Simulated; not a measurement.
# AlCu3: what a guessed cell relaxes into, part 3 of 3

The task: take a trial cell of AlCu3 to zero force and stress, then test the end with a random kick.

DFT PBE, scalar-relativistic, plane waves, PAW.

## Step 6: The kicked end on a coarse mesh

The end of the kicked run is made exact in the group found at a tolerance of 0.05 Å and reduced to its primitive cell.

input.yaml reads:

```yaml
crystal:
  lattice:
    - [2.7680622223, 0.0, 0.0]
    - [0.0, 3.4896745418, 0.0]
    - [0.0, 0.0, 5.2205140603]
  atoms:
    - { symbol: Al, position: [0.5, 0.0, 0.5] }
    - { symbol: Cu, position: [0.0, 0.5, 0.2464124655] }
    - { symbol: Cu, position: [0.0, 0.5, 0.7535875345] }
    - { symbol: Cu, position: [0.5, 0.0, 0.0] }
basis:
  ecutwfc: 420
kpoints:
  mp_grid: { grid: [6, 6, 4] }
hamiltonian:
  xc: pbe
scf:
  occupations: { method: gaussian, width: 0.1 }
  lower_state_search: "off"
output:
  forces: true
  stress: true
  eigenvalues: true
```

The run is started by

```console
$ dft run input.yaml --threads 1 --pin off --max-ram 3072MiB --backend cpu --events-out ev --progress --plain --runs-dir out
```

Standard output, cut to the lines that bear on the results:

```text
[...]
SCF converged after 8 iterations
Free energy (F): -20413.532378 eV
[...]
E sigma→0 (E₀):  -20413.528908 eV
Entropy (-TS):   -0.006939 eV (-1.735 meV/atom)
Fermi energy:    14.718746 eV
[...]
--- Forces (eV/Å), atoms counted from 1 ---
  atom   1  Al    -0.00000000     0.00000000     0.00000000
  atom   2  Cu     0.00000000    -0.00000000    -0.02792027
  atom   3  Cu    -0.00000000     0.00000000     0.02792027
  atom   4  Cu    -0.00000000     0.00000000     0.00000000
[...]
--- Stress (GPa, compression-positive) ---
       -1.621144      -0.000000       0.000000
       -0.000000       1.628122       0.000000
        0.000000       0.000000       0.013952
  P = ⅓ Tr σ = 0.0070 GPa (0.070 kbar)
--- Band table (eV; the first three rows and the last of 48) ---
[...]
```

It took 4.6 s on 1 thread of Arm Neoverse V2, shared host; peak memory 0.34 GiB.

From the probe: pressure 0.0 GPa, largest force 0.03 eV/Å, gap on this mesh none (metal). The relaxation goes to the converged mesh at once.

## Step 7: Final relaxation (after the kick)

input.yaml: that of step 6 with these lines changed.

```diff
@@ -13,3 +13,3 @@
 kpoints:
-  mp_grid: { grid: [6, 6, 4] }
+  mp_grid: { grid: [16, 14, 10] }
 hamiltonian:
@@ -18,3 +18,2 @@
   occupations: { method: gaussian, width: 0.1 }
-  lower_state_search: "off"
 output:
@@ -23 +22,6 @@
   eigenvalues: true
+relax:
+  adjacent_minimum: "off"
+  f_tol: 0.01
+  max_steps: 80
+  cell: { stress_tol: 0.05 }
```

The run is started by

```console
$ dft run input.yaml --threads 1 --pin off --max-ram 3072MiB --backend cpu --events-out ev --progress --plain --runs-dir out
```

Standard output:

```text
Warning: RAYON_NUM_THREADS=1 ignored (pool sized by the plan → 1); use --threads N
Engine: dft, aarch64-unknown-linux-gnu
Pseudopotentials: kind: paw
Pseudopotential: Al, paw, valence charge 3, recommended cutoff 420 eV (normal), Al.paw
Pseudopotential: Cu, paw, valence charge 19, recommended cutoff 420 eV (normal), Cu.paw
Functional definition: PBE
  parameter kappa = 0.804
  parameter beta = 0.06672455060314922
  exchange = pbe_x(kappa = kappa, mu = beta*pi^2/3)
  correlation = pbe_c(beta = beta)
Crystal: 4 atoms, lattice volume = 50.428 Å³
Basis set: ecut = 420 eV, 995 PW (Γ), exchange–correlation on 40×48×72 points (8 copies of the dense FFT grid, shifted against one another)
Bands: 36, of which v1, the nominal top of the filled ones, is band 30 counted from 1 (29 counted from 0)
Symmetry: 8 space group operations
Space group: Pmmm (ITA 47), of the structure as read, at distance tolerance 3.7e-5 Å
k-points: 432 of 2240
Non-local potential: Al, projectors of the file, l = 0: 2, l = 1: 2, l = 2: 1
Non-local potential: Cu, projectors of the file, l = 0: 3, l = 1: 2, l = 2: 3, l = 3: 1
PAW form: soft (Blöchl's): semilocal exchange-correlation on the pseudo side does not see the compensation charge
PAW one-centre angular grid: Al, 110 points (default); XC on 64 Gauss nodes
PAW one-centre angular grid: Cu, 590 points (default); XC on 64 Gauss nodes
Initial density: superposition of atomic densities (neutral atoms: chi_scale 0, normalization atom), corrected by the library's trained network
Initial wavefunctions: pseudopotential atomic-orbital guess
Functional: x = pbe(κ = 0.804, μ = 0.2195149727645171), c = pbe(β = 0.06672455060314922)
SCF iter   1: F=—  HF=-20413.579598 eV  |F-HF|=—  |Δ(HF+E_count)|=         —  Δρ=5.69e-3  dr2=1.81e-2  ethr=1.77e-3  ⟨swp⟩=5.3  Hψ=53616  notcnv=0  defer=113
preconditioner: auto → Kerker (q_TF=auto, 2.808 Å⁻¹)  [metal: Δε(μ)=0.009 eV  Ē_g=8.631 eV  σ=0.100 eV  W_gap=0.05  n_scr=16 (ndim 8)  ℏωp=31.4 eV  f_vac=0.000  D(μ)=1.15/eV (n_scr^D=4)]
SCF iter   2: F=—  HF=-20413.577753 eV  |F-HF|=—  |Δ(HF+E_count)|=   1.84e-3  Δρ=1.56e-3  dr2=3.46e-3  ethr=3.01e-5  ⟨swp⟩=2.2  Hψ=24140  notcnv=0  defer=137
SCF iter   3: F=—  HF=-20413.577136 eV  |F-HF|=—  |Δ(HF+E_count)|=   6.17e-4  Δρ=1.32e-3  dr2=1.92e-3  ethr=5.77e-6  ⟨swp⟩=1.6  Hψ=19557  notcnv=0  defer=137
SCF iter   4: F=—  HF=-20413.576805 eV  |F-HF|=—  |Δ(HF+E_count)|=   3.31e-4  Δρ=3.70e-4  dr2=1.17e-4  ethr=3.20e-6  ⟨swp⟩=1.8  Hψ=17815  notcnv=0  defer=137
SCF iter   5: F=—  HF=-20413.576791 eV  |F-HF|=—  |Δ(HF+E_count)|=   1.41e-5  Δρ=1.35e-4  dr2=7.45e-6  ethr=1.96e-7  ⟨swp⟩=2.0  Hψ=22252  notcnv=0  defer=137
SCF iter   6: F=—  HF=-20413.576856 eV  |F-HF|=—  |Δ(HF+E_count)|=   6.45e-5  Δρ=8.57e-5  dr2=2.68e-6  ethr=1.24e-8  ⟨swp⟩=2.0  Hψ=25611  notcnv=0  defer=137
SCF iter   7: F=—  HF=-20413.576855 eV  |F-HF|=—  |Δ(HF+E_count)|=   3.77e-7  Δρ=3.00e-5  dr2=4.18e-7  ethr=4.47e-9  ⟨swp⟩=2.0  Hψ=22145  notcnv=0  defer=137
SCF iter   8: F=-20413.576855 eV  HF=-20413.576855 eV  |F-HF|=1.00e-8  |Δ(HF+E_count)|=   5.10e-8  Δρ=6.48e-6  dr2=1.93e-8  ethr=1.67e-10  ⟨swp⟩=7.5  Hψ=63536  notcnv=0
SCF 1 converged in 8 iterations: F = -20413.576855 eV  dr2 = 1.93e-8
relax step   1: F+E_penalty+E_count = -20413.57685517 eV  Δ(F+E_penalty+E_count) = +0.000e0 eV  max|allowed force component| = 1.278e-2 eV/Å  Δτ_max = 0.0000 Å  P = +0.160 GPa  Ω = 50.428 Å³  (8 SCF iters, dr2 threshold 1.00e-7 eV, accepted)
Crystal: 4 atoms, lattice volume = 50.414 Å³
Basis set: ecut = 420 eV, 1003 PW (Γ), exchange–correlation on 40×48×72 points (8 copies of the dense FFT grid, shifted against one another)
Initial density: handed on by an earlier stage of this run
Initial wavefunctions: those handed on with the density
iter 1 solved again at ethr=1.91e-7 eV; its pass at ethr=3.10e-3 eV (dr2=1.14e-4 eV) is discarded
SCF iter   1: F=—  HF=-20413.582473 eV  |F-HF|=—  |Δ(HF+E_count)|=         —  Δρ=6.39e-4  dr2=1.10e-4  ethr=1.91e-7  ⟨swp⟩=2.0  Hψ=80811  notcnv=0
preconditioner: auto → Kerker (q_TF=auto, 2.809 Å⁻¹)  [metal: Δε(μ)=0.005 eV  Ē_g=8.602 eV  σ=0.100 eV  W_gap=0.03  n_scr=16 (ndim 8)  ℏωp=31.4 eV  f_vac=0.000  D(μ)=1.15/eV (n_scr^D=4)]
SCF iter   2: F=—  HF=-20413.582508 eV  |F-HF|=—  |Δ(HF+E_count)|=   3.50e-5  Δρ=3.60e-4  dr2=4.49e-5  ethr=1.83e-7  ⟨swp⟩=1.0  Hψ=15552  notcnv=0
SCF iter   3: F=—  HF=-20413.582503 eV  |F-HF|=—  |Δ(HF+E_count)|=   4.85e-6  Δρ=1.48e-4  dr2=8.32e-6  ethr=7.48e-8  ⟨swp⟩=2.2  Hψ=19740  notcnv=0
SCF iter   4: F=—  HF=-20413.582502 eV  |F-HF|=—  |Δ(HF+E_count)|=   1.74e-6  Δρ=5.19e-5  dr2=1.39e-6  ethr=1.39e-8  ⟨swp⟩=2.0  Hψ=24500  notcnv=0
iter 5 did not close the SCF: its close was put off for the readings that it lacked (scf_convergence_deferred on its scf_iter line)
SCF iter   5: F=-20413.582501 eV  HF=-20413.582501 eV  |F-HF|=8.19e-8  |Δ(HF+E_count)|=   3.03e-7  Δρ=9.43e-6  dr2=8.23e-8  ethr=2.31e-9  ⟨swp⟩=1.4  Hψ=15933  notcnv=0
SCF iter   6: F=-20413.582501 eV  HF=-20413.582501 eV  |F-HF|=4.61e-9  |Δ(HF+E_count)|=   1.16e-8  Δρ=1.99e-6  dr2=4.75e-9  ethr=1.37e-10  ⟨swp⟩=2.1  Hψ=46463  notcnv=0
SCF 2 converged in 6 iterations: F = -20413.582501 eV  dr2 = 4.75e-9
relax step   2: F+E_penalty+E_count = -20413.58250128 eV  Δ(F+E_penalty+E_count) = -5.646e-3 eV  max|allowed force component| = 1.421e-2 eV/Å  Δτ_max = 0.0002 Å  P = +0.125 GPa  Ω = 50.414 Å³  energy of the carried Pulay correction = +8.006e-6 eV  (6 SCF iters, dr2 threshold 4.00e-7 eV, accepted)
Crystal: 4 atoms, lattice volume = 50.464 Å³
Basis set: ecut = 420 eV, 987 PW (Γ), exchange–correlation on 40×48×72 points (8 copies of the dense FFT grid, shifted against one another)
iter 1 solved again at ethr=6.32e-7 eV; its pass at ethr=3.10e-3 eV (dr2=3.79e-4 eV) is discarded
SCF iter   1: F=—  HF=-20413.585795 eV  |F-HF|=—  |Δ(HF+E_count)|=         —  Δρ=1.20e-3  dr2=3.71e-4  ethr=6.32e-7  ⟨swp⟩=2.0  Hψ=81317  notcnv=0
preconditioner: auto → Kerker (q_TF=auto, 2.808 Å⁻¹)  [metal: Δε(μ)=0.003 eV  Ē_g=8.598 eV  σ=0.100 eV  W_gap=0.02  n_scr=16 (ndim 8)  ℏωp=31.4 eV  f_vac=0.000  D(μ)=1.18/eV (n_scr^D=4)]
SCF iter   2: F=—  HF=-20413.585760 eV  |F-HF|=—  |Δ(HF+E_count)|=   3.53e-5  Δρ=5.91e-4  dr2=1.16e-4  ethr=6.19e-7  ⟨swp⟩=2.0  Hψ=19904  notcnv=0
SCF iter   3: F=—  HF=-20413.585741 eV  |F-HF|=—  |Δ(HF+E_count)|=   1.86e-5  Δρ=3.04e-4  dr2=3.42e-5  ethr=1.93e-7  ⟨swp⟩=2.4  Hψ=22705  notcnv=0
SCF iter   4: F=—  HF=-20413.585734 eV  |F-HF|=—  |Δ(HF+E_count)|=   7.48e-6  Δρ=9.28e-5  dr2=6.38e-6  ethr=5.70e-8  ⟨swp⟩=2.0  Hψ=23761  notcnv=0
SCF iter   5: F=—  HF=-20413.585733 eV  |F-HF|=—  |Δ(HF+E_count)|=   1.24e-6  Δρ=2.52e-5  dr2=5.77e-7  ethr=1.06e-8  ⟨swp⟩=1.5  Hψ=16537  notcnv=0
SCF iter   6: F=-20413.585732 eV  HF=-20413.585732 eV  |F-HF|=7.79e-8  |Δ(HF+E_count)|=   5.73e-8  Δρ=9.54e-6  dr2=6.26e-8  ethr=6.67e-10  ⟨swp⟩=4.4  Hψ=53296  notcnv=0
SCF 3 converged in 6 iterations: F = -20413.585732 eV  dr2 = 6.26e-8
relax step   3: F+E_penalty+E_count = -20413.58573241 eV  Δ(F+E_penalty+E_count) = -3.231e-3 eV  max|allowed force component| = 1.406e-2 eV/Å  Δτ_max = 0.0029 Å  P = -0.070 GPa  Ω = 50.464 Å³  energy of the carried Pulay correction = -2.070e-5 eV  (6 SCF iters, dr2 threshold 4.00e-7 eV, accepted)
[... from here on, the SCF cycles and remarks between the steps are left out ...]
relax step   4: F+E_penalty+E_count = -20413.58576506 eV  Δ(F+E_penalty+E_count) = -3.265e-5 eV  max|allowed force component| = 2.036e-2 eV/Å  Δτ_max = 0.0039 Å  P = +0.199 GPa  Ω = 50.360 Å³  energy of the carried Pulay correction = +3.928e-5 eV  (6 SCF iters, dr2 threshold 5.60e-8 eV, rejected (line search))
relax step   5: F+E_penalty+E_count = -20413.58580344 eV  Δ(F+E_penalty+E_count) = -7.103e-5 eV  max|allowed force component| = 1.166e-3 eV/Å  Δτ_max = 0.0015 Å  P = -0.016 GPa  Ω = 50.443 Å³  energy of the carried Pulay correction = -8.352e-6 eV  (9 SCF iters, accepted)
relax step   6: F+E_penalty+E_count = -20413.58584954 eV  Δ(F+E_penalty+E_count) = -4.610e-5 eV  max|allowed force component| = 2.086e-3 eV/Å  Δτ_max = 0.0000 Å  P = +0.007 GPa  Ω = 50.433 Å³  energy of the carried Pulay correction = -2.569e-6 eV  (6 SCF iters, dr2 threshold 2.23e-8 eV, accepted)
relax step   7: F+E_penalty+E_count = -20413.58607468 eV  Δ(F+E_penalty+E_count) = -2.251e-4 eV  max|allowed force component| = 3.201e-3 eV/Å  Δτ_max = 0.0022 Å  P = +0.085 GPa  Ω = 50.392 Å³  energy of the carried Pulay correction = +2.087e-5 eV  (8 SCF iters, dr2 threshold 1.03e-8 eV, accepted)
relax step   8: F+E_penalty+E_count = -20413.58648506 eV  Δ(F+E_penalty+E_count) = -4.104e-4 eV  max|allowed force component| = 2.772e-3 eV/Å  Δτ_max = 0.0009 Å  P = +0.075 GPa  Ω = 50.390 Å³  energy of the carried Pulay correction = +2.226e-5 eV  (6 SCF iters, dr2 threshold 8.31e-8 eV, accepted)
relax step   9: F+E_penalty+E_count = -20413.58126476 eV  Δ(F+E_penalty+E_count) = +5.220e-3 eV  max|allowed force component| = 3.132e-2 eV/Å  Δτ_max = 0.0051 Å  P = +0.463 GPa  Ω = 50.211 Å³  energy of the carried Pulay correction = +1.255e-4 eV  (8 SCF iters, dr2 threshold 1.09e-7 eV, rejected (line search))
relax step  10: F+E_penalty+E_count = -20413.58715900 eV  Δ(F+E_penalty+E_count) = -6.739e-4 eV  max|allowed force component| = 7.668e-4 eV/Å  Δτ_max = 0.0007 Å  P = +0.005 GPa  Ω = 50.407 Å³  energy of the carried Pulay correction = +1.215e-5 eV  (10 SCF iters, accepted)
relax step  11: F+E_penalty+E_count = -20413.58623320 eV  Δ(F+E_penalty+E_count) = +9.258e-4 eV  max|allowed force component| = 8.167e-3 eV/Å  Δτ_max = 0.0015 Å  P = +0.018 GPa  Ω = 50.396 Å³  energy of the carried Pulay correction = +1.852e-5 eV  (8 SCF iters, dr2 threshold 1.56e-8 eV, rejected (line search))
Crystal: 4 atoms, lattice volume = 50.421 Å³
Basis set: ecut = 420 eV, 985 PW (Γ), exchange–correlation on 40×48×72 points (8 copies of the dense FFT grid, shifted against one another)
iter 1 solved again at ethr=3.58e-7 eV; its pass at ethr=3.10e-3 eV (dr2=2.15e-4 eV) is discarded
SCF iter   1: F=—  HF=-20413.587225 eV  |F-HF|=—  |Δ(HF+E_count)|=         —  Δρ=8.03e-4  dr2=1.70e-4  ethr=3.58e-7  ⟨swp⟩=2.1  Hψ=84165  notcnv=0
preconditioner: auto → Kerker (q_TF=auto, 2.809 Å⁻¹)  [metal: Δε(μ)=0.015 eV  Ē_g=8.582 eV  σ=0.100 eV  W_gap=0.08  n_scr=16 (ndim 8)  ℏωp=31.4 eV  f_vac=0.000  D(μ)=0.97/eV (n_scr^D=2)]
SCF iter   2: F=—  HF=-20413.587212 eV  |F-HF|=—  |Δ(HF+E_count)|=   1.31e-5  Δρ=4.68e-4  dr2=6.38e-5  ethr=2.83e-7  ⟨swp⟩=1.0  Hψ=15552  notcnv=0
SCF iter   3: F=—  HF=-20413.587246 eV  |F-HF|=—  |Δ(HF+E_count)|=   3.41e-5  Δρ=1.28e-4  dr2=7.13e-6  ethr=1.06e-7  ⟨swp⟩=2.0  Hψ=22943  notcnv=0
SCF iter   4: F=—  HF=-20413.587237 eV  |F-HF|=—  |Δ(HF+E_count)|=   9.09e-6  Δρ=5.29e-5  dr2=1.21e-6  ethr=1.19e-8  ⟨swp⟩=2.1  Hψ=23074  notcnv=0
SCF iter   5: F=—  HF=-20413.587240 eV  |F-HF|=—  |Δ(HF+E_count)|=   2.84e-6  Δρ=9.80e-6  dr2=1.18e-7  ethr=2.02e-9  ⟨swp⟩=2.3  Hψ=22264  notcnv=0
SCF iter   6: F=—  HF=-20413.587240 eV  |F-HF|=—  |Δ(HF+E_count)|=   2.20e-8  Δρ=4.22e-6  dr2=1.83e-8  ethr=1.97e-10  ⟨swp⟩=2.3  Hψ=23479  notcnv=0
SCF iter   7: F=—  HF=-20413.587240 eV  |F-HF|=—  |Δ(HF+E_count)|=   4.15e-9  Δρ=2.00e-6  dr2=2.58e-9  ethr=3.05e-11  ⟨swp⟩=2.3  Hψ=24421  notcnv=0
SCF iter   8: F=—  HF=-20413.587240 eV  |F-HF|=—  |Δ(HF+E_count)|=  4.18e-10  Δρ=1.01e-6  dr2=3.98e-10  ethr=4.29e-12  ⟨swp⟩=2.0  Hψ=23890  notcnv=0
SCF iter   9: F=—  HF=-20413.587240 eV  |F-HF|=—  |Δ(HF+E_count)|=  2.55e-11  Δρ=6.54e-7  dr2=1.12e-10  ethr=1.00e-12  ⟨swp⟩=2.0  Hψ=23257  notcnv=0
SCF iter  10: F=-20413.587240 eV  HF=-20413.587240 eV  |F-HF|=1.09e-11  |Δ(HF+E_count)|=  3.64e-11  Δρ=1.25e-7  dr2=5.44e-12  ethr=1.00e-12  ⟨swp⟩=4.8  Hψ=58833  notcnv=0
SCF 12 converged in 10 iterations: F = -20413.587240 eV  dr2 = 5.44e-12
relax step  12: F+E_penalty+E_count = -20413.58723961 eV  Δ(F+E_penalty+E_count) = -8.061e-5 eV  max|allowed force component| = 2.211e-4 eV/Å  Δτ_max = 0.0004 Å  P = -0.040 GPa  Ω = 50.421 Å³  energy of the carried Pulay correction = +4.115e-6 eV  (10 SCF iters, accepted)
Basis set: ecut = 420 eV, 985 PW (Γ), exchange–correlation on 40×48×80 points (8 copies of the dense FFT grid, shifted against one another)
Initial wavefunctions: pseudopotential atomic-orbital guess (no wavefunctions were taken with the density)
iter 1 solved again at ethr=2.53e-8 eV; its pass at ethr=3.10e-3 eV (dr2=1.52e-5 eV) is discarded
SCF iter   1: F=—  HF=-20413.586308 eV  |F-HF|=—  |Δ(HF+E_count)|=         —  Δρ=7.98e-4  dr2=7.24e-6  ethr=2.53e-8  ⟨swp⟩=3.1  Hψ=94446  notcnv=0
preconditioner: auto → Kerker (q_TF=auto, 2.809 Å⁻¹)  [metal: Δε(μ)=0.015 eV  Ē_g=8.583 eV  σ=0.100 eV  W_gap=0.08  n_scr=16 (ndim 8)  ℏωp=31.4 eV  f_vac=0.000  D(μ)=0.97/eV (n_scr^D=2)]
SCF iter   2: F=—  HF=-20413.586962 eV  |F-HF|=—  |Δ(HF+E_count)|=   6.54e-4  Δρ=4.09e-4  dr2=2.53e-6  ethr=1.21e-8  ⟨swp⟩=1.0  Hψ=15552  notcnv=0
SCF iter   3: F=—  HF=-20413.587162 eV  |F-HF|=—  |Δ(HF+E_count)|=   2.00e-4  Δρ=4.46e-5  dr2=3.47e-7  ethr=4.22e-9  ⟨swp⟩=2.4  Hψ=22828  notcnv=0
SCF iter   4: F=—  HF=-20413.587162 eV  |F-HF|=—  |Δ(HF+E_count)|=   5.36e-7  Δρ=3.29e-6  dr2=1.66e-9  ethr=5.78e-10  ⟨swp⟩=2.0  Hψ=24452  notcnv=0
SCF iter   5: F=—  HF=-20413.587162 eV  |F-HF|=—  |Δ(HF+E_count)|=   4.75e-9  Δρ=3.03e-6  dr2=7.18e-10  ethr=2.77e-12  ⟨swp⟩=2.0  Hψ=28549  notcnv=0
SCF iter   6: F=—  HF=-20413.587162 eV  |F-HF|=—  |Δ(HF+E_count)|=   8.37e-9  Δρ=1.23e-6  dr2=4.93e-10  ethr=1.20e-12  ⟨swp⟩=2.0  Hψ=27198  notcnv=0
SCF iter   7: F=—  HF=-20413.587162 eV  |F-HF|=—  |Δ(HF+E_count)|=  4.73e-11  Δρ=4.21e-7  dr2=6.57e-11  ethr=1.00e-12  ⟨swp⟩=2.0  Hψ=21025  notcnv=0
```

Run time: 9.5 min. Hardware: 1 thread of Arm Neoverse V2, shared host.

The run hit its time limit, so its numbers aren't used.

## Step 8: What came out

What follows sums up all 3 parts.

| quantity | value |
| --- | --- |
| symmetry at the first end (tolerance 0.05 Å) | space group Pmmm (No. 47) |
| conventional cell | a = 2.749 Å, b = 3.444 Å, c = 5.328 Å, α = 90.00°, β = 90.00°, γ = 90.00° |
| volume | 12.61 Å³/atom |
| energy over the elements | -0.14 eV/atom |
| gap on the mesh | none (metal) |

The space group Pmmm (No. 47) is kept, at nearly the size of the first guess. It lies below the elements, which doesn't yet make it stable: competing phases were not computed in this session. The kick test gives no clear verdict at this accuracy.
